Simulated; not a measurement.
# FePb: a scan of the volume, part 2 of 3

Aim, for FePb: follow energy and moments against volume.

DFT PBE, scalar-relativistic, plane waves, PAW.

**4. V/V0 = 0.92, start: ferromagnetic**

The input, input.yaml:

```yaml
crystal:
  lattice:
    - [3.3054810931, 0.0, 0.0]
    - [0.0, 3.3054810931, 0.0]
    - [0.0, 0.0, 3.3054810931]
  atoms:
    - { symbol: Fe, position: [0.0, 0.0, 0.0], spin: 3.0 }
    - { symbol: Pb, position: [0.5, 0.5, 0.5] }
basis:
  ecutwfc: 420
kpoints:
  mp_grid: { grid: [12, 12, 12] }
hamiltonian:
  xc: pbe
scf:
  occupations: { method: gaussian, width: 0.1 }
  lower_state_search: "off"
output:
  forces: true
  stress: true
  eigenvalues: true
  populations: true
  write_density: true
  write_potential: true
  elf: true
  volumetric_format: npy
magnetization:
  spin_polarized: true
```

Started as:

```sh
dft run input.yaml --threads 1 --pin off --max-ram 2560MiB --backend cpu --events-out ev --progress --plain --runs-dir out
```

Output:

```text
Warning: RAYON_NUM_THREADS=1 ignored (pool sized by the plan → 1); use --threads N
Engine: dft, aarch64-unknown-linux-gnu
Pseudopotentials: kind: paw
Pseudopotential: Fe, paw, valence charge 16, recommended cutoff 420 eV (normal), Fe.paw
Pseudopotential: Pb, paw, valence charge 14, recommended cutoff 420 eV (normal), Pb.paw
Functional definition: PBE
  parameter kappa = 0.804
  parameter beta = 0.06672455060314922
  exchange = pbe_x(kappa = kappa, mu = beta*pi^2/3)
  correlation = pbe_c(beta = beta)
Crystal: 2 atoms, lattice volume = 36.116 Å³
Basis set: ecut = 420 eV, 739 PW (Γ), exchange–correlation on 48×48×48 points (8 copies of the dense FFT grid, shifted against one another)
Bands: 21, of which v1, the nominal top of the filled ones, is band 15 counted from 1 (14 counted from 0)
Symmetry: 48 space group operations
Space group: Pm-3m (ITA 221), of the structure as read, at distance tolerance 3.3e-5 Å
Magnetic group: BNS 221.92 (UNI 1594), of the structure as read, at distance tolerance 3.3e-5 Å
k-points: 84 of 1728
Non-local potential: Fe, projectors of the file, l = 0: 3, l = 1: 2, l = 2: 3, l = 3: 1
Non-local potential: Pb, projectors of the file, l = 0: 2, l = 1: 2, l = 2: 2, l = 3: 2
PAW form: soft (Blöchl's): semilocal exchange-correlation on the pseudo side does not see the compensation charge
PAW one-centre angular grid: Fe, 590 points (default); XC on 64 Gauss nodes
PAW one-centre angular grid: Pb, 590 points (default); XC on 64 Gauss nodes
Initial density: superposition of atomic densities (chi_scale 0.1, normalization cell)
Starting moments: Σ|m| = 3 μB on 1 of 2 sites
Initial wavefunctions: pseudopotential atomic-orbital guess
Functional: x = pbe(κ = 0.804, μ = 0.2195149727645171), c = pbe(β = 0.06672455060314922)
SCF iter   1: F=—  HF=-16386.261112 eV  |F-HF|=—  |Δ(HF+E_count)|=         —  Δρ=1.03e-1 (↑2.69e-2 ↓1.03e-1)  dr2=6.62e0  dr2_m=6.01e-1  M=1.981 μB ∫|m|=2.204 μB  β_m=0.30  ethr=3.10e-3  ⟨swp⟩=5.6  Hψ=15269  notcnv=0
preconditioner: auto → none  [metal: Δε(μ)=0.009 eV  Ē_g=14.155 eV  σ=0.100 eV  W_gap=0.05  n_scr=6 (ndim 8)  ℏωp=29.0 eV  f_vac=0.000  D(μ)=4.26/eV (n_scr^D=56)  sad-step TF]
SCF iter   2: F=—  HF=-16385.569161 eV  |F-HF|=—  |Δ(HF+E_count)|=   6.92e-1  Δρ=3.78e-2 (↑3.78e-2 ↓2.09e-2)  dr2=5.94e-1  dr2_m=4.38e-2  M=2.561 μB ∫|m|=2.795 μB  β_m=0.30  ethr=3.10e-3  ⟨swp⟩=3.0  Hψ=8673  notcnv=0  defer=222
Mixer restart at iter 2: flushing history
spin-set hold released at iteration 2 (the charge has settled, or the pull on large starting moments outlasts its swing): the magnetisation degrees of freedom join the quasi-Newton model from the next iteration; the mixer history was flushed
SCF iter   3: F=—  HF=-16385.521503 eV  |F-HF|=—  |Δ(HF+E_count)|=   4.77e-2  Δρ=3.99e-2 (↑9.40e-3 ↓3.99e-2)  dr2=8.71e-1  dr2_m=1.38e-1  M=2.279 μB ∫|m|=2.563 μB  β_m=0.26  ethr=1.98e-3  ⟨swp⟩=2.5  Hψ=6705  notcnv=0  defer=202
SCF iter   4: F=—  HF=-16385.440171 eV  |F-HF|=—  |Δ(HF+E_count)|=   8.13e-2  Δρ=1.95e-2 (↑1.95e-2 ↓1.21e-2)  dr2=1.75e-1  dr2_m=9.68e-3  M=2.529 μB ∫|m|=2.778 μB  β_m=0.27  ethr=1.98e-3  ⟨swp⟩=2.6  Hψ=5068  notcnv=0  defer=202
SCF iter   5: F=—  HF=-16385.423592 eV  |F-HF|=—  |Δ(HF+E_count)|=   1.66e-2  Δρ=8.75e-3 (↑8.75e-3 ↓5.02e-3)  dr2=2.95e-2  dr2_m=3.32e-3  M=2.483 μB ∫|m|=2.748 μB  β_m=0.46  ethr=5.82e-4  ⟨swp⟩=2.4  Hψ=5822  notcnv=0  defer=203
SCF iter   6: F=—  HF=-16385.426897 eV  |F-HF|=—  |Δ(HF+E_count)|=   3.30e-3  Δρ=2.44e-3 (↑2.44e-3 ↓9.55e-4)  dr2=1.13e-3  dr2_m=6.52e-4  M=2.433 μB ∫|m|=2.724 μB  β_m=0.62  ethr=9.85e-5  ⟨swp⟩=2.0  Hψ=4640  notcnv=0  defer=203
SCF iter   7: F=—  HF=-16385.427536 eV  |F-HF|=—  |Δ(HF+E_count)|=   6.39e-4  Δρ=1.37e-3 (↑2.59e-4 ↓1.37e-3)  dr2=5.64e-4  dr2_m=1.93e-4  M=2.405 μB ∫|m|=2.709 μB  β_m=0.81  ethr=3.75e-6  ⟨swp⟩=2.2  Hψ=5248  notcnv=0  defer=203
SCF iter   8: F=—  HF=-16385.427569 eV  |F-HF|=—  |Δ(HF+E_count)|=   3.26e-5  Δρ=1.03e-3 (↑2.09e-4 ↓1.03e-3)  dr2=5.21e-4  dr2_m=6.90e-5  M=2.400 μB ∫|m|=2.706 μB  β_m=0.85  ethr=1.88e-6  ⟨swp⟩=1.0  Hψ=3325  notcnv=0  defer=203
SCF iter   9: F=—  HF=-16385.427513 eV  |F-HF|=—  |Δ(HF+E_count)|=   5.57e-5  Δρ=3.31e-5 (↑3.31e-5 ↓3.22e-5)  dr2=6.58e-8  dr2_m=3.23e-7  M=2.403 μB ∫|m|=2.708 μB  β_m=0.92  ethr=1.74e-6  ⟨swp⟩=1.5  Hψ=3568  notcnv=0  defer=203
SCF iter  10: F=—  HF=-16385.427515 eV  |F-HF|=—  |Δ(HF+E_count)|=   2.45e-6  Δρ=5.95e-6 (↑5.95e-6 ↓5.60e-6)  dr2=8.19e-9  dr2_m=8.29e-9  M=2.403 μB ∫|m|=2.708 μB  β_m=0.96  ethr=2.19e-10  ⟨swp⟩=14.6  Hψ=26267  notcnv=0
SCF iter  11: F=-16385.427515 eV  HF=-16385.427515 eV  |F-HF|=2.07e-10  |Δ(HF+E_count)|=   2.28e-8  Δρ=1.17e-6 (↑1.17e-6 ↓9.32e-7)  dr2=8.13e-10  dr2_m=1.13e-10  M=2.403 μB ∫|m|=2.707 μB  ethr=2.73e-11  ⟨swp⟩=5.6  Hψ=18299  notcnv=0
SCF 1 converged in 11 iterations: F = -16385.427515 eV  dr2 = 8.13e-10
SCF converged after 11 iterations
Magnetization: 2.4030 μB (16.2015 up, 13.7985 down)
Absolute magnetization: 2.7018 μB (∫|ρ↑−ρ↓|, with the PAW one-centre terms)
Spin contamination: 0.1144 ħ² per cell (⟨S²⟩ above its minimum at these occupations)
Per-site moments (μB) at R_I (Å): [(2.5303198606637722, 1.180835121820924), (-0.036466826326982685, 1.180835121820924)]
Free energy (F): -16385.427515 eV
Harris-Foulkes:  -16385.427515 eV  (|F-HF|=2.07e-10)
Internal energy: -16385.415682 eV  (E = F + TS)
E sigma→0 (E₀):  -16385.421599 eV
Entropy (-TS):   -0.011833 eV (-5.917 meV/atom)
Fermi energy:    15.719244 eV
--- Per-component energies (eV) ---
  E_band       = -229.623494
  E_kinetic    = 643.081562
  E_local      = -3303.957721  (includes V_loc(G=0)·N_el)
  E_nonlocal   = 576.270047
  E_hartree    = 1392.426699
  E_xc         = -337.312135
  E_vxc        = -282.804567  (∫ρ·V_xc dr)
  E_paw        = -11780.005610  (= ΣΔE_a)
  E_vpaw       = -647.068923  (= ΣTr[D̂ρ^β])
  E_aug_tail   = 0.001059  (compensation charges beyond the density's cutoff)
  E_ewald      = -3575.919582
  E_smearing   = -0.011833  (= −TS)
  E_closure    = 0.000000  (closes the sum)
  Σ components = -16385.427515   (vs F -16385.427515, Δ=0.00e0)
--- Forces (eV/Å), atoms counted from 1 ---
  atom   1  Fe    -0.00000000     0.00000000    -0.00000000
  atom   2  Pb     0.00000000    -0.00000000     0.00000000
  max |Σ_I F_I| component: 1.22e-28 eV/Å
--- Stress (GPa, compression-positive) ---
        6.825404      -0.000000       0.000000
        0.000000       6.825404       0.000000
        0.000000       0.000000       6.825404
  P = ⅓ Tr σ = 6.8254 GPa (68.254 kbar)
--- Band table (eV; the first three rows and the last of 168) ---
  k-point 0 ↑: bands = ["-72.4953", "-38.5782", "-38.5782", "-38.5782", "-1.4884", "-1.4884", "-1.0234", "-1.0234", "-1.0234", "3.3006", "12.8342", "12.8342", "13.7605", "13.7605", "13.7605", "18.2382", "18.2382", "18.2382", "20.9367", "24.4589", "24.4589"]
  k-point 1 ↑: bands = ["-72.4953", "-38.5789", "-38.5781", "-38.5781", "-1.4856", "-1.4623", "-1.0328", "-1.0328", "-1.0218", "3.4016", "12.8158", "12.8334", "13.6987", "13.6987", "13.7564", "17.2570", "18.4306", "18.4306", "21.5557", "24.4939", "25.0406"]
  k-point 2 ↑: bands = ["-72.4952", "-38.5808", "-38.5780", "-38.5780", "-1.4779", "-1.3918", "-1.0586", "-1.0586", "-1.0176", "3.7042", "12.6739", "12.8311", "13.5453", "13.5453", "13.7452", "15.7025", "18.9721", "18.9721", "22.1676", "24.6015", "26.7267"]
  k-point 83 ↓: bands = ["-69.7145", "-35.8690", "-35.8690", "-35.8690", "-1.3583", "-1.3583", "-1.3583", "-0.8012", "-0.8012", "10.6092", "12.4437", "12.4437", "12.4437", "16.5704", "16.5704", "18.5797", "18.5797", "18.5797", "19.1448", "19.1448", "19.1448"]
--- Löwdin populations: 2 sites ---
  site symbol       q [e]    m [muB]
     0     Fe     15.4832     2.5279
     1     Pb     14.3361    -0.0994
  spilling = 0.006025 (of n_electrons = 30.000000)
```

Wall time 9.4 s (1 thread of Arm Neoverse V2, shared host); peak memory 0.38 GiB.

By site:

| atom | moment in the atom's sphere (μB) | Löwdin electrons |
| --- | --- | --- |
| Fe1 | 2.53 | 15.48 |
| Pb2 | -0.04 | 14.34 |

The Löwdin counts miss 0.18 of the 30 electrons, which the atomic orbitals do not span, so they are no charges.

Density in a lattice plane of the grid's cell (edges 3.31 and 3.31 Å, at 0.000 of the third edge), which holds Fe.

Ten even steps from '0' (0.14 e/Å³) to '9' (35.81 e/Å³):
```
864210000000000000001246
443100000000000000000134
221000000000000000000012
000000000000000000000000
000000000000000000000000
000000000000000000000000
000000000000000000000000
000000000000000000000000
000000000000000000000000
000000000000000000000000
000000000000000000000000
000000000000000000000000
000000000000000000000000
000000000000000000000000
000000000000000000000000
000000000000000000000000
221000000000000000000012
443100000000000000000134
864210000000000000001246
986310000000000000001368
```
Columns run along the first of these edges and rows up along the second, over one cell in 24 and 20 even steps from the bottom left corner. Atoms in the plane (fractional): Fe at (0.00, 0.00).

ELF in the same plane.

Ten even steps from '0' (0.15) to '9' (0.89):
```
987642100011111000124678
776531000011111000013567
554320000011111000002345
332100000111111100000123
110000000111111100000001
000000001111111110000000
000000111110001111100000
111111111000000011111111
111111111000000011111111
211111111000000011111111
111111111000000011111111
111111111000000011111111
000000111110001111100000
000000001111111110000000
110000000111111100000001
332100000111111100000123
554320000011111000002345
776531000011111000013567
987642100011111000124678
998643100011211000134689
```
Columns run along the first of these edges and rows up along the second, over one cell in 24 and 20 even steps from the bottom left corner. Atoms in the plane (fractional): Fe at (0.00, 0.00).

Both are smooth fields of the valence electrons: close to the nuclei they are not physical.

Spin density (up less down) in a lattice plane of the grid's cell (edges 3.31 and 3.31 Å, at 0.000 of the third edge), which holds Fe.

Ten even steps from '0' (-0.01 e/Å³) to '9' (6.32 e/Å³):
```
764210000000000000001246
432100000000000000000123
211000000000000000000011
000000000000000000000000
000000000000000000000000
000000000000000000000000
000000000000000000000000
000000000000000000000000
000000000000000000000000
000000000000000000000000
000000000000000000000000
000000000000000000000000
000000000000000000000000
000000000000000000000000
000000000000000000000000
000000000000000000000000
211000000000000000000011
432100000000000000000123
764210000000000000001246
985310000000000000001358
```
Columns run along the first of these edges and rows up along the second, over one cell in 24 and 20 even steps from the bottom left corner. Atoms in the plane (fractional): Fe at (0.00, 0.00).

Read-out: -8192.7108 eV/atom at zero smearing, pressure 6.83 GPa and no gap on the mesh. Site moments in spheres: Fe +2.53 μB; cell moment 2.40 μB.

**5. V/V0 = 0.96, start: ferromagnetic**

input.yaml: that of step 4 with these lines changed.

```diff
@@ -2,5 +2,5 @@
   lattice:
-    - [3.3054810931, 0.0, 0.0]
-    - [0.0, 3.3054810931, 0.0]
-    - [0.0, 0.0, 3.3054810931]
+    - [3.3527086322, 0.0, 0.0]
+    - [0.0, 3.3527086322, 0.0]
+    - [0.0, 0.0, 3.3527086322]
   atoms:
@@ -22,6 +22,2 @@
   populations: true
-  write_density: true
-  write_potential: true
-  elf: true
-  volumetric_format: npy
 magnetization:
```

Started as:

```sh
dft run input.yaml --threads 1 --pin off --max-ram 2560MiB --backend cpu --events-out ev --progress --plain --runs-dir out
```

Output (excerpt; [...] marks lines left out):

```text
[...]
SCF converged after 10 iterations
Magnetization: 2.5119 μB (16.2559 up, 13.7441 down)
Absolute magnetization: 2.8169 μB (∫|ρ↑−ρ↓|, with the PAW one-centre terms)
Spin contamination: 0.1254 ħ² per cell (⟨S²⟩ above its minimum at these occupations)
Per-site moments (μB) at R_I (Å): [(2.6421610562068265, 1.1977064743761885), (-0.03853847550660111, 1.1977064743761885)]
Free energy (F): -16385.476328 eV
[...]
--- Stress (GPa, compression-positive) ---
        3.156448       0.000000       0.000000
        0.000000       3.156448       0.000000
        0.000000       0.000000       3.156448
  P = ⅓ Tr σ = 3.1564 GPa (31.564 kbar)
--- Band table (eV; the first three rows and the last of 168) ---
[... band rows left out ...]
[...]
--- Löwdin populations: 2 sites ---
  site symbol       q [e]    m [muB]
     0     Fe     15.4509     2.6376
     1     Pb     14.3710    -0.1013
  spilling = 0.005939 (of n_electrons = 30.000000)
```

It took 7.9 s on 1 thread of Arm Neoverse V2, shared host; peak memory 0.38 GiB.

This run gives -8192.7357 eV/atom at zero smearing, pressure 3.16 GPa and no gap on the mesh. Site moments in spheres: Fe +2.64 μB; cell moment 2.51 μB.

**6. V/V0 = 1, start: ferromagnetic**

input.yaml: that of step 5 with these lines changed.

```diff
@@ -2,5 +2,5 @@
   lattice:
-    - [3.3527086322, 0.0, 0.0]
-    - [0.0, 3.3527086322, 0.0]
-    - [0.0, 0.0, 3.3527086322]
+    - [3.3986418556, 0.0, 0.0]
+    - [0.0, 3.3986418556, 0.0]
+    - [0.0, 0.0, 3.3986418556]
   atoms:
```

Started as:

```sh
dft run input.yaml --threads 1 --pin off --max-ram 2560MiB --backend cpu --events-out ev --progress --plain --runs-dir out
```

Output:

```text
Warning: RAYON_NUM_THREADS=1 ignored (pool sized by the plan → 1); use --threads N
[... 9 set-up lines as earlier in the session ...]
Crystal: 2 atoms, lattice volume = 39.257 Å³
Basis set: ecut = 420 eV, 751 PW (Γ), exchange–correlation on 48×48×48 points (8 copies of the dense FFT grid, shifted against one another)
Bands: 21, of which v1, the nominal top of the filled ones, is band 15 counted from 1 (14 counted from 0)
[... 1 set-up line as earlier in the session ...]
Space group: Pm-3m (ITA 221), of the structure as read, at distance tolerance 3.4e-5 Å
Magnetic group: BNS 221.92 (UNI 1594), of the structure as read, at distance tolerance 3.4e-5 Å
k-points: 84 of 1728
[... 6 set-up lines as earlier in the session ...]
Starting moments: Σ|m| = 3 μB on 1 of 2 sites
[... 2 set-up lines as earlier in the session ...]
SCF iter   1: F=—  HF=-16386.284644 eV  |F-HF|=—  |Δ(HF+E_count)|=         —  Δρ=9.54e-2 (↑3.03e-2 ↓9.54e-2)  dr2=6.91e0  dr2_m=4.61e-1  M=2.068 μB ∫|m|=2.299 μB  β_m=0.30  ethr=3.10e-3  ⟨swp⟩=5.6  Hψ=14863  notcnv=0
preconditioner: auto → none  [metal: Δε(μ)=0.018 eV  Ē_g=13.719 eV  σ=0.100 eV  W_gap=0.10  n_scr=6 (ndim 8)  ℏωp=27.8 eV  f_vac=0.000  D(μ)=4.82/eV (n_scr^D=80)  sad-step TF]
SCF iter   2: F=—  HF=-16385.649846 eV  |F-HF|=—  |Δ(HF+E_count)|=   6.35e-1  Δρ=3.19e-2 (↑3.19e-2 ↓2.98e-2)  dr2=8.02e-1  dr2_m=5.16e-3  M=2.722 μB ∫|m|=2.971 μB  β_m=0.30  ethr=3.10e-3  ⟨swp⟩=3.0  Hψ=8649  notcnv=0  defer=212
Mixer restart at iter 2: flushing history
spin-set hold released at iteration 2 (the charge has settled, or the pull on large starting moments outlasts its swing): the magnetisation degrees of freedom join the quasi-Newton model from the next iteration; the mixer history was flushed
SCF iter   3: F=—  HF=-16385.662940 eV  |F-HF|=—  |Δ(HF+E_count)|=   1.31e-2  Δρ=4.63e-2 (↑1.32e-2 ↓4.63e-2)  dr2=1.63e0  dr2_m=1.26e-1  M=2.331 μB ∫|m|=2.629 μB  β_m=0.22  ethr=2.67e-3  ⟨swp⟩=2.4  Hψ=6667  notcnv=0  defer=198
SCF iter   4: F=—  HF=-16385.494916 eV  |F-HF|=—  |Δ(HF+E_count)|=   1.68e-1  Δρ=1.19e-2 (↑1.19e-2 ↓9.32e-3)  dr2=6.70e-2  dr2_m=4.96e-3  M=2.612 μB ∫|m|=2.884 μB  β_m=0.29  ethr=2.67e-3  ⟨swp⟩=2.3  Hψ=5232  notcnv=0  defer=201
SCF iter   5: F=—  HF=-16385.485141 eV  |F-HF|=—  |Δ(HF+E_count)|=   9.78e-3  Δρ=3.86e-3 (↑2.99e-3 ↓3.86e-3)  dr2=5.60e-3  dr2_m=7.11e-4  M=2.592 μB ∫|m|=2.893 μB  β_m=0.56  ethr=2.23e-4  ⟨swp⟩=2.3  Hψ=7388  notcnv=0  defer=197
SCF iter   6: F=—  HF=-16385.491219 eV  |F-HF|=—  |Δ(HF+E_count)|=   6.08e-3  Δρ=2.96e-3 (↑9.05e-4 ↓2.96e-3)  dr2=4.73e-3  dr2_m=4.05e-4  M=2.580 μB ∫|m|=2.908 μB  β_m=0.58  ethr=1.87e-5  ⟨swp⟩=2.3  Hψ=5293  notcnv=0  defer=197
SCF iter   7: F=—  HF=-16385.490957 eV  |F-HF|=—  |Δ(HF+E_count)|=   2.62e-4  Δρ=1.23e-3 (↑1.57e-4 ↓1.23e-3)  dr2=4.92e-4  dr2_m=1.64e-4  M=2.572 μB ∫|m|=2.905 μB  β_m=0.79  ethr=1.58e-5  ⟨swp⟩=1.1  Hψ=3364  notcnv=0  defer=197
SCF iter   8: F=—  HF=-16385.490953 eV  |F-HF|=—  |Δ(HF+E_count)|=   4.23e-6  Δρ=4.15e-4 (↑4.61e-5 ↓4.15e-4)  dr2=5.14e-5  dr2_m=1.73e-5  M=2.571 μB ∫|m|=2.906 μB  β_m=0.89  ethr=1.64e-6  ⟨swp⟩=1.4  Hψ=3454  notcnv=0  defer=197
SCF iter   9: F=—  HF=-16385.490953 eV  |F-HF|=—  |Δ(HF+E_count)|=   9.24e-8  Δρ=4.16e-5 (↑1.68e-5 ↓4.16e-5)  dr2=1.25e-6  dr2_m=8.01e-8  M=2.571 μB ∫|m|=2.907 μB  β_m=0.92  ethr=1.71e-7  ⟨swp⟩=1.6  Hψ=3870  notcnv=0  defer=197
iter 10 met the thresholds in force, and the SCF goes on: an eigenvalue changes by 1.41 meV, over its tolerance of 0.50 meV (output.eigenvalues, Limitations)
SCF iter  10: F=-16385.490953 eV  HF=-16385.490953 eV  |F-HF|=4.86e-8  |Δ(HF+E_count)|=   1.01e-8  Δρ=8.81e-6 (↑4.30e-6 ↓8.81e-6)  dr2=5.35e-8  dr2_m=4.51e-9  M=2.570 μB ∫|m|=2.907 μB  β_m=0.96  ethr=3.33e-10  ⟨swp⟩=8.6  Hψ=17014  notcnv=0
SCF iter  11: F=-16385.490953 eV  HF=-16385.490953 eV  |F-HF|=1.27e-9  |Δ(HF+E_count)|=  9.60e-10  Δρ=1.90e-6 (↑5.31e-7 ↓1.90e-6)  dr2=1.68e-9  dr2_m=3.50e-10  M=2.570 μB ∫|m|=2.907 μB  ethr=1.78e-10  ⟨swp⟩=2.3  Hψ=10409  notcnv=0
SCF 1 converged in 11 iterations: F = -16385.490953 eV  dr2 = 1.68e-9
SCF converged after 11 iterations
an eigenvalue changed by more than its tolerance at an iteration that met the thresholds in force, so the SCF went on 1 time: the last check found none over its tolerance
Magnetization: 2.5705 μB (16.2852 up, 13.7148 down)
Absolute magnetization: 2.9013 μB (∫|ρ↑−ρ↓|, with the PAW one-centre terms)
Spin contamination: 0.1373 ħ² per cell (⟨S²⟩ above its minimum at these occupations)
Per-site moments (μB) at R_I (Å): [(2.7153117276530483, 1.2141154514423074), (-0.046026345124564064, 1.2141154514423074)]
Free energy (F): -16385.490953 eV
Harris-Foulkes:  -16385.490953 eV  (|F-HF|=1.27e-9)
Internal energy: -16385.481086 eV  (E = F + TS)
E sigma→0 (E₀):  -16385.486019 eV
Entropy (-TS):   -0.009867 eV (-4.933 meV/atom)
Fermi energy:    14.193999 eV
--- Per-component energies (eV) ---
  E_band       = -273.749868
  E_kinetic    = 638.995282
  E_local      = -3453.533025  (includes V_loc(G=0)·N_el)
  E_nonlocal   = 577.017947
  E_hartree    = 1445.653182
  E_xc         = -335.990924
  E_vxc        = -280.960997  (∫ρ·V_xc dr)
  E_paw        = -11779.724867  (= ΣΔE_a)
  E_vpaw       = -646.578819  (= ΣTr[D̂ρ^β])
  E_aug_tail   = 0.000749  (compensation charges beyond the density's cutoff)
  E_ewald      = -3477.899429
  E_smearing   = -0.009867  (= −TS)
  E_closure    = -0.000000  (closes the sum)
  Σ components = -16385.490953   (vs F -16385.490953, Δ=0.00e0)
--- Forces (eV/Å), atoms counted from 1 ---
  atom   1  Fe    -0.00000000     0.00000000     0.00000000
  atom   2  Pb     0.00000000    -0.00000000     0.00000000
  max |Σ_I F_I| component: 3.67e-29 eV/Å
--- Stress (GPa, compression-positive) ---
       -0.023271       0.000000       0.000000
       -0.000000      -0.023271       0.000000
        0.000000       0.000000      -0.023271
  P = ⅓ Tr σ = -0.0233 GPa (-0.233 kbar)
--- Band table (eV; the first three rows and the last of 168) ---
  k-point 0 ↑: bands = ["-74.1991", "-40.2754", "-40.2754", "-40.2754", "-2.8183", "-2.8183", "-2.4576", "-2.4576", "-2.4576", "2.3928", "11.3218", "11.3218", "12.0649", "12.0649", "12.0649", "16.5671", "16.5671", "16.5671", "18.4466", "22.4218", "22.4218"]
  k-point 1 ↑: bands = ["-74.1991", "-40.2759", "-40.2754", "-40.2754", "-2.8163", "-2.7975", "-2.4650", "-2.4650", "-2.4565", "2.4857", "11.3092", "11.3226", "12.0161", "12.0161", "12.0621", "15.5324", "16.7358", "16.7358", "19.1308", "22.4602", "22.9898"]
  k-point 2 ↑: bands = ["-74.1991", "-40.2772", "-40.2753", "-40.2753", "-2.8107", "-2.7409", "-2.4852", "-2.4852", "-2.4534", "2.7631", "11.1980", "11.3248", "11.8931", "11.8931", "12.0545", "14.0053", "17.2153", "17.2153", "19.7845", "22.5777", "24.5905"]
  k-point 83 ↓: bands = ["-71.2302", "-37.3774", "-37.3774", "-37.3774", "-2.7209", "-2.7209", "-2.7209", "-2.2829", "-2.2829", "8.7909", "11.2609", "11.2609", "11.2609", "14.9785", "14.9785", "16.8948", "16.8948", "16.8948", "17.3536", "17.3536", "17.3536"]
--- Löwdin populations: 2 sites ---
  site symbol       q [e]    m [muB]
     0     Fe     15.4297     2.7112
     1     Pb     14.3943    -0.1159
  spilling = 0.005867 (of n_electrons = 30.000000)
```

Run time: 9.3 s. Hardware: 1 thread of Arm Neoverse V2, shared host; peak memory 0.39 GiB.

Result: -8192.7430 eV/atom at zero smearing, pressure -0.02 GPa and no gap on the mesh. Site moments in spheres: Fe +2.72 μB; cell moment 2.57 μB.

**7. V/V0 = 1.04, start: ferromagnetic**

input.yaml: that of step 6 with these lines changed.

```diff
@@ -2,5 +2,5 @@
   lattice:
-    - [3.3986418556, 0.0, 0.0]
-    - [0.0, 3.3986418556, 0.0]
-    - [0.0, 0.0, 3.3986418556]
+    - [3.4433659562, 0.0, 0.0]
+    - [0.0, 3.4433659562, 0.0]
+    - [0.0, 0.0, 3.4433659562]
   atoms:
```

Started as:

```sh
dft run input.yaml --threads 1 --pin off --max-ram 2560MiB --backend cpu --events-out ev --progress --plain --runs-dir out
```

Output (excerpt; [...] marks lines left out):

```text
[...]
SCF converged after 11 iterations
Magnetization: 2.6719 μB (16.3360 up, 13.6640 down)
Absolute magnetization: 2.9980 μB (∫|ρ↑−ρ↓|, with the PAW one-centre terms)
Spin contamination: 0.1436 ħ² per cell (⟨S²⟩ above its minimum at these occupations)
Per-site moments (μB) at R_I (Å): [(2.8130698866083614, 1.2300924869457242), (-0.045112188922153566, 1.2300924869457242)]
Free energy (F): -16385.479479 eV
[...]
--- Stress (GPa, compression-positive) ---
       -2.162772      -0.000000       0.000000
        0.000000      -2.162772       0.000000
        0.000000       0.000000      -2.162772
  P = ⅓ Tr σ = -2.1628 GPa (-21.628 kbar)
--- Band table (eV; the first three rows and the last of 168) ---
[... band rows left out ...]
[...]
--- Löwdin populations: 2 sites ---
  site symbol       q [e]    m [muB]
     0     Fe     15.4048     2.8076
     1     Pb     14.4219    -0.1119
  spilling = 0.005777 (of n_electrons = 30.000000)
```

Run time: 8 s. Hardware: 1 thread of Arm Neoverse V2, shared host; peak memory 0.39 GiB.

Read-out: -8192.7369 eV/atom at zero smearing, pressure -2.16 GPa and no gap on the mesh. Site moments in spheres: Fe +2.81 μB; cell moment 2.67 μB.

[end of part 2 of 3]
